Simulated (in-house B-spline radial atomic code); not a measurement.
# Cm⁶³⁺: symmetry-violating constants of one valence electron

How strongly does Cm⁶³⁺ (core [Ar] 3d10 4s2 4p1/2^2) respond to a weak charge, an electron EDM and a larger nucleus? Each constant is a sum over states, at Dirac-Hartree-Fock, with RPA, and on Brueckner orbitals.

The numbers are computed with an in-house B-spline radial atomic code, version 1 (Dirac-Hartree-Fock, RPA and Brueckner orbitals, sums over states, B-spline basis), except any that are marked as measured or tabulated.

## 1. Starting point

```
element     : curium (Z = 96)
charge      : +63
closed core : [Ar] 3d10 4s2 4p1/2^2
nucleus     : mass number 247, rms radius 5.815 fm
note        : closed in jj coupling only
```

## 2. The run

Settings:

```ini
basis_form = 2
Z = 96
core_configuration = [Ar] 3d10 4s2 4p-2
rms_radius = 5.815319278795736
mass_number = 247
speed_of_light = 137.035999084
box_radius = 1.094
lmax = 6
intervals = 53
virtual_cutoff = 18432.0
```

Started as:

```console
$ python run_mb.py task.json out
```

The settings stand in task.json.

From the run's result record (rounded, not every field):

```text
{
  "status": "converged",
  "levels_used [hartree]": {
    "5s1/2": [-106.2429, -106.2888],
    "6s1/2": [-69.23013, -69.253],
    "7s1/2": [-37.05271, -37.07657],
    "5p1/2": [-103.3219, -103.3695],
    "6p1/2": [-67.54465, -67.56905],
    "7p1/2": [-35.91761, -35.94352],
    "4p3/2": [-158.8201, -158.9149],
    "5p3/2": [-96.45342, -96.49485],
    "6p3/2": [-63.02549, -63.05033],
    "4d3/2": [-150.1044, -150.2164],
    "5d3/2": [-92.20207, -92.25031],
    "6d3/2": [-60.65172, -60.68088],
    "4d5/2": [-146.6854, -146.8535],
    "5d5/2": [-90.76431, -90.81259],
    "6d5/2": [-59.62964, -59.65832]
  },
  "lowest_core_excitation [hartree]": 14.5934
}
```

It took 20 s on 1 thread of Arm Neoverse V2, shared host; peak memory 0.21 GiB.

States that the finite box pushes up (6d5/2, 7p1/2, 7s1/2) are left out of the tables; the next lower states can be squeezed a little too.

Valence levels (eV):

| state | DHF | Brueckner | shift |
| --- | --- | --- | --- |
| 5s1/2 | -2891.02 | -2892.27 | -1.25 |
| 6s1/2 | -1883.85 | -1884.47 | -0.622 |
| 5p1/2 | -2811.53 | -2812.83 | -1.29 |
| 6p1/2 | -1837.98 | -1838.65 | -0.664 |
| 4p3/2 | -4321.72 | -4324.30 | -2.58 |
| 5p3/2 | -2624.63 | -2625.76 | -1.13 |
| 6p3/2 | -1715.01 | -1715.69 | -0.676 |
| 4d3/2 | -4084.55 | -4087.60 | -3.05 |
| 5d3/2 | -2508.95 | -2510.26 | -1.31 |

## 3. Parity-violating amplitudes

In the record:

```text
{
  "pnc": [
    ["6s1/2", "5s1/2", 0.055091, 0.05425, 0.05432],
    ["4d3/2", "5s1/2", 0.12475, 0.12731, 0.12748],
    ["6p1/2", "5p1/2", 0.038889, 0.037527, 0.037646],
    ["4p3/2", "5p1/2", 0.10371, 0.10364, 0.10389],
    ["7s1/2", "5s1/2", 0.063455, 0.064144, 0.064325]
  ]
}
```

Size of E1 per unit weak charge (10⁻¹¹ e bohr):

| pair of states | DHF | RPA | Brueckner + RPA |
| --- | --- | --- | --- |
| 6s1/2 – 5s1/2 | 0.05509 | 0.05425 | 0.05432 |
| 4d3/2 – 5s1/2 | 0.1247 | 0.1273 | 0.1275 |
| 6p1/2 – 5p1/2 | 0.03889 | 0.03753 | 0.03765 |
| 4p3/2 – 5p1/2 | 0.1037 | 0.1036 | 0.1039 |

## 4. Electron EDM and scalar-pseudoscalar coupling

From the result record:

```text
{
  "edm": [
    ["5s1/2", 816.26, 798.96, 800.7, -5.7359, -5.6154, -5.6276],
    ["6s1/2", 1281.8, 1289.9, 1292.6, -9.0139, -9.0723, -9.0908],
    ["5p1/2", -840.68, -824.48, -826.25, 5.9078, 5.7951, 5.8076],
    ["6p1/2", -1296.7, -1305.2, -1307.9, 9.1187, 9.1805, 9.1992]
  ]
}
```

Enhancement factor of the electron EDM:

| state | DHF | RPA | Brueckner + RPA |
| --- | --- | --- | --- |
| 5s1/2 | 816.3 | 799.0 | 800.7 |
| 6s1/2 | 1282 | 1290 | 1293 |
| 5p1/2 | -840.7 | -824.5 | -826.2 |
| 6p1/2 | -1297 | -1305 | -1308 |

## 5. Response to the nuclear radius

The record's fields for this part:

```text
{
  "field_shift [state, GHz/fm^2 (three levels)]": [
    ["5s1/2", 9737.2, 9565.2, 9583.7],
    ["6s1/2", 6104.4, 5977.7, 5985.0],
    ["5p1/2", 1434.4, 942.97, 945.21],
    ["6p1/2", 919.66, 610.98, 611.94],
    ["4p3/2", 0.057712, -965.62, -967.0],
    ["5p3/2", 0.027722, -365.38, -366.05],
    ["4d3/2", 0.00074995, -874.38, -875.75],
    ["5d3/2", 0.00039923, -357.34, -357.96],
    ["4d5/2", -4.6194e-07, -808.53, -809.84],
    ["5d5/2", -2.8489e-07, -329.64, -329.94]
  ]
}
```

Field-shift constants (GHz/fm²):

| state | DHF | RPA | Brueckner + RPA |
| --- | --- | --- | --- |
| 5s1/2 | 9737 | 9565 | 9584 |
| 6s1/2 | 6104 | 5978 | 5985 |
| 5p1/2 | 1434 | 943.0 | 945.2 |
| 6p1/2 | 919.7 | 611.0 | 611.9 |
| 4p3/2 | 0.05771 | -965.6 | -967.0 |
| 5p3/2 | 0.02772 | -365.4 | -366.1 |
| 4d3/2 | 0.0007499 | -874.4 | -875.8 |
| 5d3/2 | 0.0003992 | -357.3 | -358.0 |

## 6. Summary of results

| quantity | value |
| --- | --- |
| E1 (6s1/2 – 5s1/2) per unit weak charge | 0.05432 × 10⁻¹¹ e bohr |
| EDM enhancement, 5s1/2 | 800.7 |
| atomic EDM per C_SP and nucleon, 5s1/2 | -5.628 × 10⁻²⁰ e cm |
| field shift, 5s1/2 | 9584 GHz/fm² |

The 6s1/2 – 5s1/2 amplitude changes by -1.5 % from DHF to RPA and by +0.13 % more on Brueckner orbitals. The EDM enhancement of 5s1/2 is 801, so in that state the EDM exceeds the electron's own. It is not the lowest valence state computed (4p3/2). These effects come from s and p1/2 electrons at the nucleus and grow steeply with Z. 4p3/2 has no density at the nucleus, so its DHF field shift is near zero; the RPA value, -966 GHz/fm², comes from the core's response and has the opposite sign to that of the s states. Breit, QED, the neutron skin and higher orders are left out.
